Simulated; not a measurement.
# BeRb: a polarisability from point charges

Computed with the DFT code, driven from Python.

Interactive session:
```pycon
>>> import warnings
>>> import dft as az
>>> import numpy as np
>>> warnings.simplefilter("ignore", az.DeckWarning)
>>> geometry_ang = [
...     ("Rb", [0.0, 0.0, 0.0]),
...     ("Be", [0.0, 0.0, 3.02]),
... ]
>>> berb = az.Crystal.molecule()
>>> for symbol, xyz in geometry_ang:
...     berb = berb.atom(symbol, xyz)
...
>>> base = berb.calculation()
>>> base = base.basis(gaussian="def2-SVPD")
>>> base = base.functional("b3lyp").spin("collinear", total=1)
>>> base = base.forces()
>>> # charges +q and -q at -R and +R make a nearly even field 2 k q / R^2 at the centre
>>> centre = np.mean([site.position_ang for site in berb.cartesian_sites], axis=0)
>>> field = 2 * 14.399645 * 3.0 / 40.0 ** 2
>>> def dipole(axis, sign):
...     arm = 40.0 * np.eye(3)[axis]
...     pair = [{"charge": sign * 3.0, "position_ang": (centre - arm).tolist()}, {"charge": -sign * 3.0, "position_ang": (centre + arm).tolist()}]
...     deck = base.input().set(az.key.basis.gaussian.point_charges, pair)
...     return np.array(az.Session.from_dict(deck).plan().execute().report["charge_distribution"]["dipole_moment_e_ang"])
...
>>> print(f"field {field:.4f} V/A")
field 0.0540 V/A
>>> alpha = np.array([(dipole(axis, 1) - dipole(axis, -1)) / (2 * field) * 14.399645 for axis in range(3)])

>>> print("polarisability tensor (A^3)")
polarisability tensor (A^3)
>>> print(np.array2string(alpha, precision=3, suppress_small=True))
[[28.894 -0.    -0.   ]
 [-0.    28.894 -0.   ]
 [ 0.    -0.    67.62 ]]
>>> print(f"mean {np.trace(alpha) / 3:.3f} A^3 = {np.trace(alpha) / 3 / 0.14818471:.2f} bohr^3")
mean 41.802 A^3 = 282.10 bohr^3
```

The settings weren't tested for convergence. The geometry is a force-field or estimated start, not a minimum of this method, and the basis set is short of its limit. The field of two point charges is only nearly even. def2 sets replace the cores of elements past krypton by effective core potentials. The species is open-shell (spin multiplicity 2). b3lyp holds the VWN-RPA fit, as in Gaussian; the form of ORCA and Turbomole is b3lyp5. The spin state was assumed, and another may lie lower. Hardware and time: 16 s on 1 thread of Intel(R) Xeon(R) 6975P-C (Granite Rapids), on a shared host, peak memory 0.2 GiB.

(Lines on the test bed's own set-up are left out of the output.)
